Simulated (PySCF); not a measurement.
# C₂H₃FTe: NMR shieldings, spin-spin couplings, relativistic core levels, part 2 of 2

PySCF 2.14.0. Atoms count from 0. Earlier steps stand in the parts before.

### 7 NMR shieldings: PBE0/pcJ-1 Te:dyall-v2z, non-relativistic

What the job is given:

```
{"job": {"kind": "hnmr", "xc": "PBE0", "basis": {"default": "pcJ-1", "Te": "dyall-v2z"}, "rel": "nr"}, "charge": 0, "multiplicity": 1}
F     -0.874732    -1.412981     0.281890
C     -0.667059    -0.082265     0.132193
C      0.732442     0.285609    -0.174766
Te     2.254279    -0.934140    -0.383708
H     -0.976256     0.443680     1.059471
H     -1.322017     0.302945    -0.676961
H      0.887072     1.367433    -0.288156
```

Method: PBE0/pcJ-1 Te:dyall-v2z GIAO NMR shielding, non-relativistic, Gaussian nuclei, gas phase.

The program printed:

```text
non-relativistic SCF
coarse grid: 31104 points
cycle   1  E = -6791.3130610656  dE = -2.179e+02  |g| = 7.994e+00  |ddm| = 3.255e+00
cycle   2  E = -6791.3997911812  dE = -8.673e-02  |g| = 2.260e+00  |ddm| = 1.104e+00
cycle   3  E = -6791.4645131372  dE = -6.472e-02  |g| = 1.006e+00  |ddm| = 1.087e+00
cycle   4  E = -6791.5275652055  dE = -6.305e-02  |g| = 2.934e-01  |ddm| = 6.086e-01
cycle   5  E = -6791.5383078522  dE = -1.074e-02  |g| = 1.028e-01  |ddm| = 2.522e-01
cycle   6  E = -6791.5403050282  dE = -1.997e-03  |g| = 4.124e-02  |ddm| = 1.411e-01
cycle   7  E = -6791.5408311061  dE = -5.261e-04  |g| = 3.459e-03  |ddm| = 4.443e-02
cycle   8  E = -6791.5408326781  dE = -1.572e-06  |g| = 8.362e-04  |ddm| = 4.600e-03
final grid: 64184 points
cycle   9  E = -6791.5409648241  dE =  4.425e-07  |g| = 1.602e-03  |ddm| = 3.344e-03
cycle  10  E = -6791.5409613965  dE =  3.428e-06  |g| = 3.777e-03  |ddm| = 6.119e-03
cycle  11  E = -6791.5409654960  dE = -4.100e-06  |g| = 4.216e-04  |ddm| = 4.240e-03
cycle  12  E = -6791.5409655328  dE = -3.677e-08  |g| = 6.266e-05  |ddm| = 3.874e-04
cycle  13  E = -6791.5409655336  dE = -8.058e-10  |g| = 2.017e-05  |ddm| = 8.579e-05
converged SCF energy = -6791.5409655336
check of the scalar solution
cycle   1  E = -6791.5409655336  dE = -6.792e+03  |FDS-SDF| = 2.017e-05
cycle   2  E = -6791.5409655336  dE = -1.637e-11  |FDS-SDF| = 2.925e-05
converged, E = -6791.5409655336

Field gradients (au) and densities at the nuclei (bohr^-3)
atom        Vxx        Vyy        Vzz        centre      nuclear mean
  0 F     -1.4890    -1.5712     3.0602        444.778        444.752
  1 C     -0.2085    -0.2384     0.4469        125.187        125.184
  2 C     -0.1824    -0.2677     0.4501        125.467        125.464
  3 Te     3.8948     5.3151    -9.2098      98275.059      97924.948
  4 H     -0.1176    -0.1408     0.2584          0.470          0.470
  5 H     -0.1176    -0.1408     0.2584          0.470          0.470
  6 H     -0.1372    -0.1472     0.2844          0.465          0.465

Core orbital energies (eV)
atom   shell        mean    spread
  3 Te 1s       -30488.474   0.000
  3 Te 2s        -4585.908   0.000
  3 Te 3s         -919.701   0.000
  3 Te 4s         -158.702   0.000
  3 Te 5s          -16.891   0.000
  3 Te 2p        -4300.759   0.054
  3 Te 3p         -800.096   0.156
  3 Te 4p         -116.943   0.378
  3 Te 3d         -578.625   0.136
  3 Te 4d          -46.074   0.476

Shielding tensors (ppm)
atom      isotropic    diamagn.    paramagn.     s11        s22        s33       span
  0 F       391.05      471.63      -80.58     372.58     399.70     400.88      28.30
  1 C        80.37      241.42     -161.05      51.45      76.22     113.42      61.97
  2 C      -131.19      258.28     -389.47    -391.30    -149.54     147.25     538.55
  3 Te    -1459.55     5365.29    -6824.84   -8437.14     289.25    3769.23   12206.36
  4 H        25.07       27.43       -2.36      21.42      24.38      29.42       8.00
  5 H        25.07       27.41       -2.34      21.44      24.38      29.40       7.96
  6 H        18.27       29.41      -11.13       6.88      19.50      28.44      21.56
```

Run time: 30 s. Hardware: 1 thread of Arm Neoverse V2, shared host; peak memory 1.1 GiB.

### 8 Spin-spin couplings: PBE0/pcJ-1 Te:dyall-v2z, non-relativistic

Settings changed since step 7:

```diff
@@ -1,2 +1,2 @@
-{"job": {"kind": "hnmr", "xc": "PBE0", "basis": {"default": "pcJ-1", "Te": "dyall-v2z"}, "rel": "nr"}, "charge": 0, "multiplicity": 1}
+{"job": {"kind": "hj", "xc": "PBE0", "basis": {"default": "pcJ-1", "Te": "dyall-v2z"}, "rel": "nr", "atoms": [3]}, "charge": 0, "multiplicity": 1}
 F     -0.874732    -1.412981     0.281890
```

Method: PBE0/pcJ-1 Te:dyall-v2z indirect spin-spin coupling, non-relativistic, Gaussian nuclei, gas phase.

The program printed:

```text
non-relativistic SCF
coarse grid: 31104 points
cycle   1  E = -6791.3130610656  dE = -2.179e+02  |g| = 7.994e+00  |ddm| = 3.255e+00
cycle   2  E = -6791.3997911812  dE = -8.673e-02  |g| = 2.260e+00  |ddm| = 1.104e+00
cycle   3  E = -6791.4645131372  dE = -6.472e-02  |g| = 1.006e+00  |ddm| = 1.087e+00
cycle   4  E = -6791.5275652055  dE = -6.305e-02  |g| = 2.934e-01  |ddm| = 6.086e-01
cycle   5  E = -6791.5383078522  dE = -1.074e-02  |g| = 1.028e-01  |ddm| = 2.522e-01
cycle   6  E = -6791.5403050282  dE = -1.997e-03  |g| = 4.124e-02  |ddm| = 1.411e-01
cycle   7  E = -6791.5408311061  dE = -5.261e-04  |g| = 3.459e-03  |ddm| = 4.443e-02
cycle   8  E = -6791.5408326781  dE = -1.572e-06  |g| = 8.362e-04  |ddm| = 4.600e-03
final grid: 64184 points
cycle   9  E = -6791.5409648241  dE =  4.425e-07  |g| = 1.602e-03  |ddm| = 3.344e-03
cycle  10  E = -6791.5409613965  dE =  3.428e-06  |g| = 3.777e-03  |ddm| = 6.119e-03
cycle  11  E = -6791.5409654960  dE = -4.100e-06  |g| = 4.216e-04  |ddm| = 4.240e-03
cycle  12  E = -6791.5409655328  dE = -3.677e-08  |g| = 6.266e-05  |ddm| = 3.874e-04
cycle  13  E = -6791.5409655336  dE = -8.058e-10  |g| = 2.017e-05  |ddm| = 8.579e-05
converged SCF energy = -6791.5409655336
two-component SCF
cycle   1  E = -6791.5409655337  dE = -6.792e+03  |FDS-SDF| = 2.017e-05
cycle   2  E = -6791.5409655336  dE =  9.186e-11  |FDS-SDF| = 2.925e-05
converged, E = -6791.5409655336

Indirect spin-spin couplings
  i        j     bonds      J/Hz   K/1e19 T2/J   anisotropy/Hz
  3 125Te   0  19F    3       57.53      -15.99       155.5
  3 125Te   1  13C    2       25.93      -26.98       183.4
  3 125Te   2  13C    1      408.95     -425.50     -1174.7
  3 125Te   4   1H    3       40.48      -10.59      -704.9
  3 125Te   5   1H    3       40.66      -10.64      -707.7
  3 125Te   6   1H    2       -9.59        2.51       289.9
```

Run time: 77 s. Hardware: 1 thread of Arm Neoverse V2, shared host; peak memory 0.84 GiB.

A normal end doesn't make this result sound: the reference is near a triplet instability, so Fermi-contact and spin-dipole terms are unreliable.

### 9 Shieldings side by side

```
                                              run      Te3      C2     F0    H6    C1    H5    H4  time
       step 6, PBE0/pcJ-1 Te:dyall-v2z, spin-free  -2161.4  -136.4  391.6  18.0  80.2  25.1  25.1  32 s
step 7, PBE0/pcJ-1 Te:dyall-v2z, non-relativistic  -1459.6  -131.2  391.1  18.3  80.4  25.1  25.1  30 s
```

### 10 Summary of results

This closing draws on all 2 parts.

```
                                                                     quantity                                          value
                                                                  point group                                             Cs
                                         rotational constants (main isotopes)                          13.62, 1.86, 1.65 GHz
       Te3 3d5/2 binding energy (step 5, PBE0/pcJ-1 Te:dyall-v2z, spin–orbit)                       577.2 eV, 3d3/2 587.8 eV
energy from spin-orbit coupling (step 5, PBE0/pcJ-1 Te:dyall-v2z, spin–orbit)                                     -1.0884 Eh
                      shieldings (step 6, PBE0/pcJ-1 Te:dyall-v2z, spin-free)  F0 391.6, C1 80.2, C2 -136.4, Te3 -2161.4 ppm
               shieldings (step 7, PBE0/pcJ-1 Te:dyall-v2z, non-relativistic)  F0 391.1, C1 80.4, C2 -131.2, Te3 -1459.6 ppm
                                                                         runs             0 failed, 3 ended on unsound input
```

The optimisation took 7 steps and gained 0.106 eV; among the close pairs (by a distance rule), C2–Te3 changed most, from 2.011 to 1.961 Å. No frequency check was run at this level, so the end point may be a saddle. In step 6, Te3 has the widest tensor, 13699 ppm. Te3 moves most between the runs, by 702 ppm; the labels say what changes from run to run. 
